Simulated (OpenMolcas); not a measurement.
# C2H3Cl2Si (SMILES [H]/[C]=C/[SiH](Cl)Cl): levels of theory compared

Aim: a comparison of 6 runs (UHF/def2-SVP, U-r2SCAN/def2-SVP, UM06-L/def2-SVP, UPBE/def2-SVP, UPBE0/def2-SVP, ROMP2/def2-SVP) of C2H3Cl2Si. 

Program for the calculation: OpenMolcas 26.06.

### 1 The system as given

The species is C2H3Cl2Si (8 atoms), meant as a doublet with charge 0. As SMILES, `[H]/[C]=C/[SiH](Cl)Cl`. One bond was lengthened or shortened from a relaxed shape.

Bond lengths: C1–C2 1.302 Å, C2–Si3 1.849 Å, Si3–Cl4 2.046 Å, Si3–Cl5 2.046 Å, C1–H6 1.081 Å, C2–H7 1.096 Å, Si3–H8 1.694 Å. Angles: C1–C2–Si3 119.3°, C2–Si3–Cl4 109.6°, C2–Si3–Cl5 109.6°, Cl4–Si3–Cl5 108.1°, C1–C2–H7 121.6°, Si3–C2–H7 119.1°, C2–C1–H6 140.4°, C2–Si3–H8 111.7°, Cl4–Si3–H8 108.9°, Cl5–Si3–H8 108.9°.

### 2 A single-point energy at UHF/def2-SVP (run 1)

Input file run.input:

```
&GATEWAY
  BASLIB=$CurrDir
  COORD
  8
  angstrom
  C       -0.470334       1.417614       0.836268
  C       -0.196734       0.146914       0.914868
  Si       0.298466      -0.767986      -0.614132
  Cl      -1.016234      -2.298786      -0.953932
  Cl       2.160966      -1.575686      -0.357632
  H       -0.775634       2.244214       1.462568
  H       -0.252734      -0.394286       1.865968
  H        0.322500       0.245600      -1.971100
  BASIS=def2-SVP
  GROUP=NoSym

&SEWARD

&SCF
  UHF
  SPIN=2
  THRESHOLDS=1e-10 1e-07 1e-07 1e-05
  PRORBITALS=0
```

The basis set def2-SVP is read from a file made from the Basis Set Exchange's data (not shown).

Run with:

```console
$ export MOLCAS_MEM=1860
$ pymolcas run.input > run.log
```

What it wrote:

```text
--- Start Module: gateway ---
[...]
--- Stop Module: gateway /rc=_RC_ALL_IS_WELL_ ---
--- Start Module: seward ---
[...]
      Basis functions           97
--- Stop Module: seward /rc=_RC_ALL_IS_WELL_ ---
[...]
--- Start Module: scf ---
[...]
       Convergence after  20 Iterations
[...]
::    Total SCF energy                              -1284.9912377016
[...]
      Total spin, S                                     0.5858088766
[...]
      Total electronic charge=   63.000000
      Total            charge=   -0.000000
[...]
      Dipole Moment (debye):
      Origin of the operator (angstrom)=    0.3175   -1.0892   -0.3255
                   X= -6.8962E-01               Y=  1.8352E+00               Z=  1.4502E+00           Total=  2.4386E+00
      Quadrupole Moment (debye*angstrom):
[...]
--- Stop Module: scf /rc=_RC_ALL_IS_WELL_ ---
[...]
```

Run time: 16 s. Hardware: 1 thread of Intel Xeon Platinum 8259CL at 2.50GHz (Skylake/Cascade Lake), shared host; peak memory 0.54 GiB.

### 3 A single-point energy at U-r2SCAN/def2-SVP (run 2)

Input file test.input:

```
* C2H3Cl2Si Kohn-Sham DFT
>>> EXPORT MOLCAS_PRINT=2

&GATEWAY
 BasLib
 $CurrDir
 BasisSet
 C.def2-SVP....
 C1 -0.470334 1.417614 0.836268 angstrom
 C2 -0.196734 0.146914 0.914868 angstrom
 End of Basis
 BasisSet
 Si.def2-SVP....
 Si3 0.298466 -0.767986 -0.614132 angstrom
 End of Basis
 BasisSet
 Cl.def2-SVP....
 Cl4 -1.016234 -2.298786 -0.953932 angstrom
 Cl5 2.160966 -1.575686 -0.357632 angstrom
 End of Basis
 BasisSet
 H.def2-SVP....
 H6 -0.775634 2.244214 1.462568 angstrom
 H7 -0.252734 -0.394286 1.865968 angstrom
 H8 0.322500 0.245600 -1.971100 angstrom
 End of Basis

&SEWARD
 GridInput
 Grid=UltraFine
 End of Grid

&SCF
 UHF
 Spin
 2
 KSDFT
 2
 1.0 MGGA_X_R2SCAN
 1.0 MGGA_C_R2SCAN
 Thresholds
 1e-10 1e-07 1e-07 1e-05
 PrOrbitals
 1 2
```

The basis set def2-SVP is read from a file made from the Basis Set Exchange's data (not shown).

Run with:

```console
$ export MOLCAS_MEM=1860
$ pymolcas test.input > test.log
```

What it wrote:

```text
--- Start Module: gateway ---
[...]
--- Stop Module: gateway /rc=_RC_ALL_IS_WELL_ ---
--- Start Module: seward ---
[...]
      Basis functions           97
--- Stop Module: seward /rc=_RC_ALL_IS_WELL_ ---
[...]
--- Start Module: scf ---
[...]
       Convergence after  17 Iterations
[...]
::    Total KS-DFT energy                           -1287.3350631201
[...]
      Total spin, S                                     0.5075891773
[...]
      Total electronic charge=   63.000000
      Total            charge=   -0.000000
[...]
      Dipole Moment (debye):
      Origin of the operator (angstrom)=    0.3175   -1.0892   -0.3255
                   X= -6.1652E-01               Y=  1.5099E+00               Z=  1.4550E+00           Total=  2.1856E+00
      Quadrupole Moment (debye*angstrom):
[...]
--- Stop Module: scf /rc=_RC_ALL_IS_WELL_ ---
[...]
```

It took 79 s on 1 thread of Intel Xeon Platinum 8259CL at 2.50GHz (Skylake/Cascade Lake), shared host; peak memory 0.54 GiB.

Runs 3 to 5 aren't shown in full; the table further down has their settings and results.

### 4 A single-point energy at ROMP2/def2-SVP (run 6)

Input file run.inp:

```
&GATEWAY
 BasLib = $CurrDir
 Coord
 8
 bohr
 C     -0.88880245     2.67890221     1.58031749
 C     -0.37177338     0.27762722     1.72884996
 Si     0.56401900    -1.45128321    -1.16054128
 Cl    -1.92040394    -4.34407596    -1.80267022
 Cl     4.08363390    -2.97761500    -0.67582653
 H     -1.46573583     4.24094983     2.76385296
 H     -0.47759804    -0.74509255     3.52616848
 H      0.60943668     0.46411674    -3.72483916
 Basis = def2-SVP
 Group = NoSym

&SEWARD

&SCF
 UHF
 Spin = 2
 Thresholds = 1e-10 1e-07 1e-07 1e-05
 PrOrbitals = 1 1

&RASSCF
 FileOrb = $Project.UnaOrb
 Spin = 2
 Nactel = 1 0 0
 Inactive = 31
 Ras2 = 1
 OutOrbitals = Canonical
 OrbListing = Nothing

&CASPT2
 IPEA = 0.0
 Frozen = 17
```

The basis set def2-SVP is read from a file made from the Basis Set Exchange's data (not shown).

Run with:

```console
$ export MOLCAS_MEM=1860
$ pymolcas run.inp > run.log
```

What it wrote:

```text
--- Start Module: gateway ---
[...]
--- Stop Module: gateway /rc=_RC_ALL_IS_WELL_ ---
[...]
      Basis functions           97
[...]
       Convergence after  22 Iterations
[...]
::    Total SCF energy                              -1284.9912377015
[...]
      Total spin, S                                     0.5858088777
[...]
--- Start Module: rasscf ---
[...]
      Number of active orbitals                  1
[...]
      Spin quantum number                      0.5
[...]
      Active orbitals                            1
[...]
      Number of CSFs                             1
[...]
      Number of root(s) required                 1
[...]
      Convergence after  9 iterations
[...]
      printout of CI-coefficients larger than  0.05 for root  1
      energy=   -1284.983798
      conf/sym  1     Coeff  Weight
             1  u   1.00000 1.00000
      Natural orbitals and occupation numbers for root  1
      sym 1:   1.000000
      ************************************************************************************************************************
      *                                                    Final results                                                     *
[...]
::    RASSCF root number  1 Total energy:  -1284.98379770
[...]
      Total electronic charge=   63.000000
      Total            charge=   -0.000000
[...]
      Dipole Moment (debye):
      Origin of the operator (angstrom)=    0.3175   -1.0892   -0.3255
                   X= -7.1624E-01               Y=  1.9220E+00               Z=  1.4870E+00           Total=  2.5334E+00
      Quadrupole Moment (debye*angstrom):
[...]
--- Stop Module: rasscf /rc=_RC_ALL_IS_WELL_ ---
[...]
--- Start Module: caspt2 ---
[...]
 ###    WARNING: User changed nr of frozen orbitals.                         ###
 ###############################################################################
[...]
      E2 (Variational):          -0.5977926926
      Total energy:           -1285.5815903944
[...]
      Reference weight:           0.81231
[...]
::    CASPT2 Root  1     Total energy:  -1285.58159039
[...]
--- Stop Module: caspt2 /rc=_RC_ALL_IS_WELL_ ---
[...]
```

Run time: 26 s. Hardware: 1 thread of Intel Xeon Platinum 8259CL at 2.50GHz (Skylake/Cascade Lake), shared host; peak memory 0.54 GiB.

### 5 Overview of the runs

```tsv
run	level	integration grid	frozen core orbitals	energy (Eh)	dipole moment (D)	HOMO energy (eV)	LUMO energy (eV)	wall time
1	UHF/def2-SVP	–	–	-1284.991238	2.44	-10.95	2.65	16 s
2	U-r2SCAN/def2-SVP	UltraFine	–	-1287.335063	2.19	-6.19	-2.76	79 s
3	UM06-L/def2-SVP	UltraFine	–	-1287.459238	2.21	-6.03	-2.78	85 s
4	UPBE/def2-SVP	UltraFine	–	-1286.826746	2.01	-5.64	-3.39	60 s
5	UPBE0/def2-SVP	UltraFine	–	-1286.942828	2.21	-7.17	-2.20	58 s
6	ROMP2/def2-SVP	–	17	-1285.581590	–	–	–	26 s
```

### 6 Summary of results

| quantity | value |
| --- | --- |
| run 6: total energy | -1285.58159 Eh |

In words: Over runs 1, 2, 3, 4, 5 the dipole moment (its size) runs from 2.01 D (UPBE/def2-SVP) to 2.44 D (UHF/def2-SVP). Totals of different functionals can't be ranked against each other. Spin contamination of the reference: run 1 ⟨S²⟩ = 0.93. All runs together took 5.4 min, the longest 85 s.
